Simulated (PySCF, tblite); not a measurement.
# C₃H₁₁GeN: geometry, infrared bands and NMR shifts

What infrared bands and NMR shifts should C₃H₁₁GeN (`CCC[NH][GeH3]`) show?

The runs use tblite 0.8.0 and PySCF 2.14.0, with density-fitted response routines of our own; the level of theory stands in each step. All values are computed, except where a source is named. Atoms count from 0, in the outputs and in this text.

### 1 The molecule as given

16 atoms, charge 0, multiplicity 1; geometry from: force field or distance geometry start.

Bonds of the start (Å): C0–C1 1.47, C1–C2 1.54, C2–N3 1.40, N3–Ge4 1.82, C0–H5 1.13, C0–H6 1.12, C0–H7 1.10, C1–H8 1.12, C1–H9 1.12, C2–H10 1.11, C2–H11 1.09, N3–H12 1.03, Ge4–H13 1.56, Ge4–H14 1.55, Ge4–H15 1.55.

### 2 Relaxing the molecule with GFN2-xTB

Job settings and geometry (Å):

```
{"job": {"kind": "relax", "xc": "GFN2-xTB", "basis": "xTB"}, "charge": 0, "multiplicity": 1}
C     -2.427400    -0.020900    -0.647200
C     -1.224100    -0.599300    -0.032000
C      0.013500     0.310600    -0.135200
N      1.063500    -0.378000     0.490100
Ge     2.693700     0.422400     0.555300
H     -3.155800    -0.832900    -0.930400
H     -2.954000     0.636400     0.094400
H     -2.131100     0.589100    -1.514700
H     -0.936800    -1.616800    -0.403500
H     -1.420600    -0.742100     1.066400
H     -0.310800     1.262300     0.340900
H      0.140400     0.508700    -1.202800
H      1.026200    -1.381200     0.275000
H      3.763900    -0.582900     0.017600
H      3.069600     0.678000     2.038700
H      2.782200     1.755500    -0.221500
```

Started as:

```
> OMP_NUM_THREADS=1 python probes_run.py task.json out
```

One launch serves the whole session: the jobs run in the order shown.

Log:

```text
step      E/eV     max force
  0    -458.58959    2.622
  1    -458.81643    0.802
  2    -458.87678    0.536
  3    -458.93007    0.494
  4    -458.95017    0.365
  5    -458.97178    0.239
  6    -458.98021    0.212
  7    -458.98774    0.204
  8    -458.99423    0.261
  9    -459.00044    0.229
 10    -459.00413    0.142
 11    -459.00671    0.133
 12    -459.00932    0.152
 13    -459.01236    0.186
 14    -459.01507    0.148
 15    -459.01706    0.126
 16    -459.01867    0.117
 17    -459.02039    0.133
 18    -459.02229    0.124
 19    -459.02415    0.125
 20    -459.02612    0.138
 21    -459.02878    0.158
 22    -459.03251    0.237
 23    -459.03688    0.233
 24    -459.04135    0.152
 25    -459.04613    0.152
 26    -459.05143    0.214
 27    -459.05796    0.247
 28    -459.06522    0.237
 29    -459.07207    0.199
 30    -459.06870    0.510
 31    -459.08073    0.178
 32    -459.08372    0.142
 33    -459.08945    0.108
 34    -459.09100    0.105
 35    -459.09509    0.123
 36    -459.09699    0.097
 37    -459.09842    0.072
 38    -459.09938    0.089
 39    -459.10054    0.096
 40    -459.10194    0.122
 41    -459.10366    0.116
 42    -459.10565    0.145
 43    -459.10804    0.142
 44    -459.11138    0.147
 45    -459.11443    0.129
 46    -459.11704    0.154
 47    -459.11903    0.103
 48    -459.12117    0.125
 49    -459.12368    0.139
 50    -459.12756    0.126
 51    -459.13053    0.127
 52    -459.13328    0.139
 53    -459.13601    0.151
 54    -459.13905    0.125
 55    -459.14155    0.098
 56    -459.14322    0.133
 57    -459.14490    0.103
 58    -459.14717    0.105
 59    -459.14999    0.103
 60    -459.15169    0.092
 61    -459.15305    0.076
 62    -459.15389    0.069
 63    -459.15485    0.071
 64    -459.15596    0.078
 65    -459.15698    0.068
 66    -459.15764    0.058
 67    -459.15810    0.060
 68    -459.15852    0.056
 69    -459.15917    0.063
 70    -459.15998    0.085
 71    -459.16122    0.092
 72    -459.16242    0.067
 73    -459.16334    0.077
 74    -459.16400    0.066
 75    -459.16455    0.057
 76    -459.16514    0.052
 77    -459.16571    0.047
 78    -459.16623    0.053
 79    -459.16673    0.054
 80    -459.16734    0.057
 81    -459.16794    0.049
 82    -459.16844    0.048
 83    -459.16886    0.054
 84    -459.16934    0.056
 85    -459.16993    0.055
 86    -459.17047    0.038
 87    -459.17085    0.040
 88    -459.17111    0.046
 89    -459.17136    0.048
 90    -459.17162    0.040
 91    -459.17185    0.039
 92    -459.17204    0.032
 93    -459.17221    0.028
 94    -459.17237    0.024
 95    -459.17247    0.023
 96    -459.17254    0.022
 97    -459.17263    0.026
 98    -459.17273    0.027
 99    -459.17283    0.020
100    -459.17288    0.016
101    -459.17291    0.015
102    -459.17295    0.016
103    -459.17300    0.020
104    -459.17308    0.019
105    -459.17315    0.022
106    -459.17322    0.024
107    -459.17333    0.029
108    -459.17353    0.040
109    -459.17384    0.047
110    -459.17416    0.040
111    -459.17434    0.041
112    -459.17444    0.035
113    -459.17453    0.026
114    -459.17466    0.028
115    -459.17483    0.027
116    -459.17497    0.017
117    -459.17504    0.014
118    -459.17506    0.012
119    -459.17508    0.011
120    -459.17511    0.011
121    -459.17513    0.011
122    -459.17515    0.007
```

Along the way: (not every step is listed)

```csv
step,energy from step 0 (eV),largest force (eV/Å)
0,0.0000,2.6218
1,-0.2268,0.8025
2,-0.2872,0.5359
3,-0.3405,0.4939
4,-0.3606,0.3653
5,-0.3822,0.2391
6,-0.3906,0.2115
7,-0.3981,0.2043
8,-0.4046,0.2606
18,-0.4327,0.1243
28,-0.4756,0.2371
38,-0.5098,0.0891
48,-0.5316,0.1250
58,-0.5576,0.1050
68,-0.5689,0.0558
78,-0.5766,0.0530
88,-0.5815,0.0457
98,-0.5831,0.0269
108,-0.5839,0.0401
117,-0.5855,0.0142
118,-0.5855,0.0121
119,-0.5855,0.0107
120,-0.5855,0.0115
121,-0.5855,0.0107
122,-0.5856,0.0070
```

Close pairs (by a distance rule), those that changed most:

| bond | before (Å) | after (Å) | change (Å) |
| --- | --- | --- | --- |
| Ge4–H13 | 1.564 | 1.492 | -0.072 |
| Ge4–H14 | 1.551 | 1.494 | -0.057 |
| C0–C1 | 1.470 | 1.523 | +0.053 |
| C2–N3 | 1.403 | 1.452 | +0.049 |
| C0–H5 | 1.127 | 1.087 | -0.040 |
| C0–H6 | 1.122 | 1.088 | -0.035 |
| Ge4–H15 | 1.545 | 1.511 | -0.034 |
| C1–H9 | 1.125 | 1.091 | -0.034 |

The next job starts from the end point, and lists it.

### 3 Harmonic vibrations with GFN2-xTB

Job settings and geometry (Å):

```
{"job": {"kind": "ir", "xc": "GFN2-xTB", "basis": "xTB"}, "charge": 0, "multiplicity": 1}
C     -2.508832     0.022027    -0.416323
C     -1.202023    -0.688203    -0.088538
C      0.006007     0.224703    -0.293840
N      1.234811    -0.447251     0.088617
Ge     2.690484     0.443371     0.671867
H     -3.353620    -0.646691    -0.270850
H     -2.641814     0.889627     0.225904
H     -2.512188     0.358385    -1.451012
H     -1.093182    -1.571375    -0.723248
H     -1.210633    -1.025164     0.949521
H     -0.094966     1.110081     0.341549
H      0.026686     0.566677    -1.339341
H      1.404089    -1.251660    -0.500215
H      3.679579    -0.608310     1.047818
H      2.237974     1.233128     1.857014
H      3.330030     1.399598    -0.307882
```

Log:

```text
mode    cm-1     km/mol
  1      59.3      0.28
  2      86.9      0.21
  3     114.9      0.51
  4     189.6      1.53
  5     225.8      0.22
  6     272.7      2.66
  7     358.5      9.27
  8     520.2    161.57
  9     539.1     62.96
 10     578.2     98.29
 11     693.5    122.22
 12     773.6    246.21
 13     790.4     11.26
 14     818.4    214.16
 15     859.7    133.08
 16     905.7      2.70
 17     933.5      5.73
 18    1087.6     10.56
 19    1090.9     25.18
 20    1110.9     36.12
 21    1126.1     27.40
 22    1224.7      5.92
 23    1269.1      4.96
 24    1295.2      3.52
 25    1339.4     16.08
 26    1370.0     24.28
 27    1414.6      1.51
 28    1486.1      0.43
 29    1495.9      0.03
 30    1503.2      3.18
 31    1505.9      2.15
 32    1898.9    348.68
 33    2023.1    343.67
 34    2084.0    466.96
 35    2848.3     87.07
 36    2939.1     29.42
 37    2966.2     58.84
 38    2990.1     29.78
 39    3031.0     55.61
 40    3035.9     48.07
 41    3041.3     30.84
 42    3397.8      7.43
```

Which atoms move in the most intense modes:

```csv
cm⁻¹,km/mol,atoms
520,161.6,"H12 53 %, N3 21 %"
694,122.2,"N3 48 %, H12 18 %, Ge4 11 %"
774,246.2,"H14 43 %, H13 40 %, H15 10 %"
818,214.2,"H13 53 %, H15 27 %, H14 18 %"
860,133.1,"H15 46 %, H14 41 %"
1899,348.7,H15 94 %
2023,343.7,"H14 62 %, H13 32 %"
2084,467.0,"H13 64 %, H14 34 %"
```

### 4 Nuclear shieldings: PBE0/pcSseg-1

Settings changed since step 3:

```diff
@@ -1,2 +1,2 @@
-{"job": {"kind": "ir", "xc": "GFN2-xTB", "basis": "xTB"}, "charge": 0, "multiplicity": 1}
+{"job": {"kind": "nmr", "xc": "PBE0", "basis": "pcSseg-1"}, "charge": 0, "multiplicity": 1}
 C     -2.508832     0.022027    -0.416323
```

Method: GIAO PBE0/pcSseg-1 NMR shielding, non-relativistic, gas phase.

Log:

```text
coarse grid: 55272 points
cycle   1  E = -2251.8864947732  dE = -3.726e-01  |g| = 9.256e-01  |ddm| = 3.460e+00
cycle   2  E = -2251.8353792698  dE =  5.112e-02  |g| = 1.005e+00  |ddm| = 1.097e+00
cycle   3  E = -2251.9615204023  dE = -1.261e-01  |g| = 1.458e-01  |ddm| = 7.560e-01
cycle   4  E = -2251.9654764519  dE = -3.956e-03  |g| = 5.797e-02  |ddm| = 1.580e-01
cycle   5  E = -2251.9660888482  dE = -6.124e-04  |g| = 6.235e-03  |ddm| = 5.088e-02
cycle   6  E = -2251.9660973023  dE = -8.454e-06  |g| = 1.842e-03  |ddm| = 7.434e-03
final grid: 116752 points
cycle   7  E = -2251.9661657917  dE =  2.338e-07  |g| = 2.131e-03  |ddm| = 3.692e-03
cycle   8  E = -2251.9661652813  dE =  5.104e-07  |g| = 2.561e-03  |ddm| = 3.745e-03
cycle   9  E = -2251.9661669019  dE = -1.621e-06  |g| = 1.075e-04  |ddm| = 2.065e-03
cycle  10  E = -2251.9661669032  dE = -1.344e-09  |g| = 1.277e-05  |ddm| = 7.136e-05
cycle  11  E = -2251.9661669033  dE = -2.547e-11  |g| = 3.618e-06  |ddm| = 1.221e-05
converged SCF energy = -2251.9661669033

GIAO shielding tensors (ppm)
atom      isotropic    diamagn.    paramagn.     s11        s22        s33       span
  0 C      173.383     246.222     -72.839    163.507    168.407    188.236     24.729
  1 C      153.404     247.495     -94.091    135.230    152.733    172.250     37.020
  2 C      132.535     246.304    -113.770    105.930    125.817    165.858     59.928
  3 N      246.895     324.199     -77.304    205.242    238.290    297.152     91.910
  4 Ge    1471.956    2755.334   -1283.377   1334.390   1413.512   1667.968    333.578
  5 H       30.533      27.687       2.846     25.930     27.744     37.926     11.996
  6 H       30.907      29.649       1.258     26.471     29.338     36.912     10.441
  7 H       30.843      29.389       1.454     26.601     29.072     36.856     10.255
  8 H       30.361      31.920      -1.559     25.794     30.726     34.563      8.769
  9 H       30.046      31.787      -1.741     25.900     30.189     34.049      8.149
 10 H       29.315      33.144      -3.829     23.797     30.782     33.367      9.570
 11 H       28.606      32.260      -3.654     22.899     29.265     33.653     10.754
 12 H       32.321      34.367      -2.046     21.966     32.403     42.592     20.626
 13 H       27.488      28.603      -1.116     20.610     22.841     39.011     18.401
 14 H       27.523      29.304      -1.781     20.608     23.568     38.393     17.785
 15 H       27.029      28.389      -1.360     20.063     22.122     38.902     18.839
```

Wall time 48 s (1 thread of Arm Neoverse N1, shared host); peak memory 0.82 GiB.

Shifts follow as δ = σ(reference) − σ, with reference shieldings (ppm) from runs at the same level and on the same kind of geometry: 1H TMS 31.72, 13C TMS 186.9, 15N NH3 267.7, 73Ge GeMe4 1331. The references are single molecules in the gas phase, so shifts against H2O, NH3, PH3, H3PO4 or CFCl3 are not on the usual liquid scales and can be off by tens of ppm. Atoms listed in one row are averaged.

```csv
atoms,environment,σ (ppm),δ (ppm)
C2,sp3 CH2 bonded to N,132.5,54.4
C1,sp3 CH2,153.4,33.5
C0,methyl carbon,173.4,13.5
"H13, H14, H15",hydrogen on a germanium bonded to N,27.35,4.37
"H10, H11",hydrogen on an sp3 CH2 bonded to N,28.96,2.76
"H8, H9",hydrogen on an sp3 CH2,30.20,1.51
"H5, H6, H7",hydrogen on a methyl carbon,30.76,0.96
H12,"hydrogen on a nitrogen bonded to C, Ge",32.32,-0.60
N3,"nitrogen bonded to C, Ge, H",246.9,20.8
Ge4,"germanium bonded to N, 3 H",1472,-141
```

The run also stored atomic charges by several schemes (e):

```csv
atoms,Mulliken,IAO,Hirshfeld,ESP fit
C0,-0.28,-0.42,-0.12,-0.34
C1,-0.28,-0.25,-0.07,0.11
C2,0.01,-0.13,-0.03,0.29
N3,-0.74,-0.65,-0.25,-0.84
Ge4,0.44,0.62,0.34,0.44
```

Mayer bond orders: C0–C1 1.05, C1–C2 1.03, C2–N3 0.94, N3–Ge4 0.92.

The fields below are evaluated on a grid from the run's orbitals.

Frontier orbitals at PBE0/pcSseg-1, with the share of their density that lies nearest to each atom:

| orbital | energy (eV) | lies on |
| --- | --- | --- |
| HOMO | -6.49 | N3 61 %; H11, H12, H15 about 8 % each |
| LUMO | 0.91 | 4 H atoms about 14 % each; Ge4 13 %; N3 9 % |

ELF in a plane through or near 7 of the atoms.

Values, 10 rows by 14 columns:
```
0.00 0.00 0.00 0.00 0.00 0.00 0.00 0.00 0.00 0.00 0.00 0.00 0.00 0.00
0.00 0.00 0.00 0.00 0.00 0.00 0.00 0.00 0.01 0.00 0.00 0.00 0.00 0.00
0.00 0.00 0.31 0.69 0.01 0.06 0.08 0.01 0.80 0.37 0.00 0.00 0.00 0.00
0.00 0.03 1.00 1.00 0.08 0.48 0.58 0.05 0.90 0.50 0.04 0.30 0.00 0.00
0.00 0.07 0.98 0.91 0.15 0.81 0.78 0.50 0.92 0.71 0.91 0.99 0.08 0.00
0.00 0.01 0.27 0.16 0.70 0.62 0.56 0.58 0.57 0.54 0.77 0.95 0.07 0.00
0.00 0.00 0.06 0.30 0.23 0.12 0.91 0.99 0.03 0.92 0.80 0.07 0.00 0.00
0.00 0.00 0.02 0.09 0.30 0.04 0.83 0.98 0.01 0.96 0.85 0.02 0.00 0.00
0.00 0.00 0.00 0.01 0.02 0.00 0.01 0.02 0.00 0.03 0.02 0.00 0.00 0.00
0.00 0.00 0.00 0.00 0.00 0.00 0.00 0.00 0.00 0.00 0.00 0.00 0.00 0.00
```
The map spans 12.7 Å across and 8.2 Å up, centred on the molecule. Atoms in the plane (x, y in Å): C0 (2.5, -0.3), C1 (1.3, 0.5), N3 (-1.2, 0.6), Ge4 (-2.8, -0.2), H5 (3.4, 0.2), H10 (-0.1, -1.1), H13 (-3.7, 0.9).

log10 of the density (e/Å³) in the same plane.

Ten even steps from ' ' (-4.0) to '@' (2.0):
```
                                                        
                                                        
            ..        ..    ..........                  
      ....::::......::::::::::::----::....              
      ::::------::--------------====--::....            
    ..::--======--====++========++++==--::::....        
  ..::--==++++++====++**++====++****++==------::..      
  ..::==++****++++++**##**++++**##**++++++====--::      
  ..::==++**********######******@@##********++--::      
  ..::--==++**@@%%****##********##########**++==::      
  ..::--==++**@@@@******************##%%##**++==::      
    ..--==++**%%%%**++++********++****##**++==--::      
    ..::--==++****++====**##**++==++******==--::..      
    ..::--====++++======++****++==++****++==--::..      
      ..::----======----==++====--====++==--::..        
      ..::::--------::::--------::--------::..          
        ....::::::::::..::::::....::::::::..            
            ..........              ....                
                                                        
                                                        
```
The map spans 12.7 Å across and 8.2 Å up, centred on the molecule. Atoms in the plane (x, y in Å): C0 (2.5, -0.3), C1 (1.3, 0.5), N3 (-1.2, 0.6), Ge4 (-2.8, -0.2), H5 (3.4, 0.2), H10 (-0.1, -1.1), H13 (-3.7, 0.9).

On the surface of density 0.002 e/bohr³ the electrostatic potential runs from -1.10 V near N3 to 1.27 V near H12.

### 5 Outcome

| quantity | value |
| --- | --- |
| strongest single infrared mode (GFN2-xTB) | 2084 cm⁻¹, 467 km/mol |
| zero-point energy (GFN2-xTB) | 81.9 kcal/mol |
| 13C shifts against TMS (PBE0/pcSseg-1) | 54.4, 33.5, 13.5 ppm |
| 1H shifts against TMS (PBE0/pcSseg-1, means over atoms taken as alike) | 4.37, 2.76, 1.51, 0.96, -0.60 ppm |
| 15N shifts against NH3 (PBE0/pcSseg-1) | 20.8 ppm |
| 73Ge shifts against GeMe4 (PBE0/pcSseg-1) | -141 ppm |
| surface potential, least and greatest | -1.10 V and 1.27 V |

In words: Relaxing lowered the energy by 0.586 eV in 122 steps; the close pair that moved most is Ge4–H13, from 1.564 to 1.492 Å. No mode is imaginary among the 42: a minimum at this level. The strongest single mode, at 2084 cm⁻¹, moves mainly H13 and H14. GFN2-xTB is a fitted tight-binding method: band positions and strengths are rough. Its intensities can rank the bands wrongly. C2 (sp3 CH2 bonded to N) lies farthest downfield among carbon, at 54.4 ppm; deshielded by the electronegative neighbour. At PBE0/pcSseg-1: The widest tensor belongs to Ge4: span 334 ppm, with a paramagnetic part of -1283 ppm. Spin-orbit coupling is left out, which matters for shieldings and couplings at and beside the heavy atoms.
